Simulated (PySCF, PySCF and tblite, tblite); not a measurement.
# C5H4OS: conformers and averaged spectra, part 4 of 4

PySCF and tblite. Atoms count from 0. Earlier steps stand in the parts before.

## Step 27: Shieldings, conformer 2: PBE0/pcSseg-1 in water

The job: settings as JSON, then the geometry in Å.

```
{"job": {"xc": "PBE0", "basis": "pcSseg-1", "solvent": "water", "kind": "nmr", "pop": false}, "charge": 0, "multiplicity": 1}
O      2.756527     0.828111     1.081285
C      2.130114     0.096878     0.353013
C      0.676429     0.078111     0.234597
C     -0.093779    -0.731397    -0.576663
C     -1.479104    -0.483532    -0.433305
C     -1.730885     0.509831     0.485193
S     -0.302224     1.146054     1.175825
H      2.638898    -0.650866    -0.307772
H      0.338383    -1.475818    -1.248028
H     -2.261654    -1.010656    -0.980006
H     -2.702670     0.899120     0.788972
```

Output:

```text
coarse grid: 10624 points
cycle   1  E = -665.6908149918  dE =  1.323e+00  |g| = 7.330e-01  |ddm| = 3.479e+00
cycle   2  E = -665.4091978995  dE =  2.816e-01  |g| = 1.410e+00  |ddm| = 2.288e+00
cycle   3  E = -665.7938786248  dE = -3.847e-01  |g| = 1.008e-01  |ddm| = 1.745e+00
cycle   4  E = -665.7954203527  dE = -1.542e-03  |g| = 6.421e-02  |ddm| = 1.521e-01
cycle   5  E = -665.7964924298  dE = -1.072e-03  |g| = 1.215e-02  |ddm| = 7.679e-02
cycle   6  E = -665.7965273140  dE = -3.488e-05  |g| = 4.039e-03  |ddm| = 1.420e-02
cycle   7  E = -665.7965309146  dE = -3.601e-06  |g| = 1.335e-03  |ddm| = 4.368e-03
final grid: 100488 points
cycle   8  E = -665.8508261692  dE =  1.955e-06  |g| = 1.321e-02  |ddm| = 2.943e-02
cycle   9  E = -665.8507455060  dE =  8.066e-05  |g| = 2.401e-02  |ddm| = 3.259e-02
cycle  10  E = -665.8508625686  dE = -1.171e-04  |g| = 1.869e-03  |ddm| = 2.230e-02
cycle  11  E = -665.8508632880  dE = -7.194e-07  |g| = 2.009e-04  |ddm| = 1.821e-03
cycle  12  E = -665.8508632954  dE = -7.310e-09  |g| = 1.315e-04  |ddm| = 3.335e-04
cycle  13  E = -665.8508632997  dE = -4.329e-09  |g| = 2.862e-05  |ddm| = 1.334e-04
cycle  14  E = -665.8508632999  dE = -1.876e-10  |g| = 1.108e-05  |ddm| = 3.747e-05
converged SCF energy = -665.8508632999

GIAO shielding tensors (ppm)
atom      isotropic    diamagn.    paramagn.     s11        s22        s33       span
  0 O     -241.649     398.016    -639.665   -760.292   -328.960    364.305   1124.597
  1 C       -3.707     241.450    -245.156    -85.561    -19.790     94.231    179.792
  2 C       34.079     267.295    -233.216    -16.172     10.128    108.282    124.454
  3 C       39.219     250.399    -211.180    -41.690      4.226    155.122    196.811
  4 C       49.618     252.916    -203.298    -31.334     30.779    149.407    180.741
  5 C       37.624     259.956    -222.332    -59.564     26.985    145.449    205.013
  6 S      280.857    1056.755    -775.898    129.658    272.928    439.985    310.328
  7 H       21.397      26.715      -5.318     18.181     21.658     24.352      6.171
  8 H       23.203      30.879      -7.676     20.984     22.872     25.753      4.770
  9 H       23.656      29.553      -5.896     20.598     23.854     26.517      5.919
 10 H       23.183      29.354      -6.172     20.214     23.373     25.961      5.748
```

Run time: 12 s. Hardware: 1 thread of Arm Neoverse V2, shared host; peak memory 0.84 GiB.

This run: HOMO -7.37 eV, LUMO -2.00 eV; dipole 5.24 D.

## Step 28: Single-point energy, conformer 2: PBE0/def2-TZVP in water

The job, as its differences from that of step 27:

```diff
@@ -1,2 +1,2 @@
-{"job": {"xc": "PBE0", "basis": "pcSseg-1", "solvent": "water", "kind": "nmr", "pop": false}, "charge": 0, "multiplicity": 1}
+{"job": {"xc": "PBE0", "basis": "def2-TZVP", "solvent": "water", "kind": "sp"}, "charge": 0, "multiplicity": 1}
 O      2.756527     0.828111     1.081285
```

Output:

```text
coarse grid: 10624 points
cycle   1  E = -665.9133498236  dE =  1.310e+00  |g| = 7.556e-01  |ddm| = 2.997e+00
cycle   2  E = -665.6031850715  dE =  3.102e-01  |g| = 1.473e+00  |ddm| = 3.848e+00
cycle   3  E = -666.0208246027  dE = -4.176e-01  |g| = 1.156e-01  |ddm| = 3.169e+00
cycle   4  E = -666.0227208053  dE = -1.896e-03  |g| = 7.577e-02  |ddm| = 1.290e-01
cycle   5  E = -666.0241839525  dE = -1.463e-03  |g| = 1.335e-02  |ddm| = 6.367e-02
cycle   6  E = -666.0242269630  dE = -4.301e-05  |g| = 4.326e-03  |ddm| = 1.492e-02
cycle   7  E = -666.0242309089  dE = -3.946e-06  |g| = 1.546e-03  |ddm| = 5.993e-03
final grid: 100488 points
cycle   8  E = -666.0140775757  dE = -1.976e-05  |g| = 1.326e-02  |ddm| = 6.202e-02
cycle   9  E = -666.0140025547  dE =  7.502e-05  |g| = 2.320e-02  |ddm| = 2.878e-02
cycle  10  E = -666.0141116305  dE = -1.091e-04  |g| = 2.434e-03  |ddm| = 2.265e-02
cycle  11  E = -666.0141126614  dE = -1.031e-06  |g| = 4.248e-04  |ddm| = 3.033e-03
cycle  12  E = -666.0141127048  dE = -4.345e-08  |g| = 1.530e-04  |ddm| = 4.345e-04
cycle  13  E = -666.0141127103  dE = -5.530e-09  |g| = 4.125e-05  |ddm| = 1.601e-04
cycle  14  E = -666.0141127107  dE = -3.949e-10  |g| = 1.657e-05  |ddm| = 4.135e-05
converged SCF energy = -666.0141127107
```

It took 14 s on 1 thread of Arm Neoverse V2, shared host; peak memory 0.89 GiB.

This run: HOMO -7.30 eV, LUMO -1.98 eV; dipole 5.40 D.

## Step 29: The ensemble: properties at PBE0/pcSseg-1 in water

The job: settings as JSON, then the geometry in Å.

```
{"job": {"study": "conf", "smiles": "O=Cc1cccs1", "search": {"seed": 777, "n_embed": 90, "ff_keep": 14, "window": 4.0, "nmax": 5, "temps": [250, 273.15, 298.15, 323.15, 373.15], "t_ref": 298.15, "order": 0.0005, "geom": true}, "level": {"nmr": {"xc": "PBE0", "basis": "pcSseg-1", "solvent": "water"}, "sp": {"xc": "PBE0", "basis": "def2-TZVP", "solvent": "water"}}, "kind": "conf"}, "charge": 0, "multiplicity": 1}
O      2.756527     0.828111     1.081285
C      2.130114     0.096878     0.353013
C      0.676429     0.078111     0.234597
C     -0.093779    -0.731397    -0.576663
C     -1.479104    -0.483532    -0.433305
C     -1.730885     0.509831     0.485193
S     -0.302224     1.146054     1.175825
H      2.638898    -0.650866    -0.307772
H      0.338383    -1.475818    -1.248028
H     -2.261654    -1.010656    -0.980006
H     -2.702670     0.899120     0.788972
```

Output:

```text
conformer  sym    E(xTB)   E(DFT)   G(298.15 K)  weight  dipole/D
    1     Cs      0.000    1.402    1.425   0.0827    4.707
    2     Cs      0.327    0.000    0.000   0.9173    5.404

mean shielding (ppm) by class
class atoms           250 K   273.15 K   298.15 K   323.15 K   373.15 K
  0 O  0           -242.053    -242.16   -242.279     -242.4   -242.636
  1 C  1             -3.655     -3.641     -3.626      -3.61     -3.579
  2 C  2             34.137     34.152     34.169     34.187     34.221
  3 C  3             39.682     39.805     39.942     40.081     40.352
  4 C  4             49.638     49.644      49.65     49.656     49.668
  5 C  5             37.611     37.608     37.605     37.601     37.594
  6 S  6            279.518    279.162    278.766    278.366    277.581
  7 H  7             21.406     21.409     21.412     21.415      21.42
  8 H  8              23.19     23.186     23.182     23.178     23.171
  9 H  9             23.654     23.654     23.653     23.653     23.651
 10 H  10            23.184     23.185     23.185     23.186     23.187
```

Run time: 50 s. Hardware: 1 thread of Arm Neoverse V2, shared host. This counts the runs that the step sums up.

Against the first level, at 298 K (shifts, ppm; largest changes first):

| atoms | PBE0/pcSseg-1 | PBE0/pcSseg-1 in water | change |
| --- | --- | --- | --- |
| O0 | 638.5 | 585.5 | -53.0 |
| S6 | 228 | 217 | -11 |
| C3 | 139.2 | 145.6 | +6.4 |
| C1 | 182.8 | 189.1 | +6.4 |
| C5 | 143.3 | 147.9 | +4.6 |
| C4 | 132.5 | 135.8 | +3.3 |
| C2 | 152.2 | 151.3 | -0.9 |
| H10 | 7.59 | 8.05 | +0.47 |
| H8 | 7.61 | 8.06 | +0.45 |
| H9 | 7.24 | 7.59 | +0.35 |

Weights: from PBE0/def2-TZVP energies 1: 13 %, 2: 87 %; from PBE0/def2-TZVP in water energies 1: 8 %, 2: 92 % (with a dispersion term where the level has one and the same thermal terms, so they don't follow from the SCF energies alone). Times: 51 s and 50 s.

## Step 30: Summary of results

What follows sums up all 4 parts.

| quantity | value |
| --- | --- |
| conformers | 2; the first in weight is no. 2 (Cs), 87 % at 298 K |
| root-mean-square dipole | 3.83 D |
| averaged 13C shifts (PBE0/pcSseg-1) | 182.8, 152.2, 143.3, 139.2, 132.5 ppm |
| averaged 1H shifts (PBE0/pcSseg-1) | 9.82, 7.61, 7.59, 7.24 ppm |

**Reading.** At 298 K conformer 2 holds 87 % of the ensemble (90 % at 250 K, 81 % at 373 K). xTB puts no. 1 lowest, DFT no. 2. Among conformers over 5 %, H8 differs by 0.65 ppm, while the average moves by 0.06 ppm from 250 to 373 K. Going from PBE0/pcSseg-1 to PBE0/pcSseg-1 in cyclohexane moves O0 most, by 20.6 ppm; the energies behind both averages, dispersion terms included where typed, rank the same conformer first. Going from PBE0/pcSseg-1 to PBE0/pcSseg-1 in chloroform moves O0 most, by 37.4 ppm; the energies behind both averages, dispersion terms included where typed, rank the same conformer first. Between PBE0/pcSseg-1 and PBE0/pcSseg-1 in acetone, O0 changes most, by 49.9 ppm; the energies behind both averages, dispersion terms included where typed, rank the same conformer first. Between PBE0/pcSseg-1 and PBE0/pcSseg-1 in water, O0 changes most, by 53.0 ppm; the energies behind both averages, dispersion terms included where typed, rank the same conformer first.
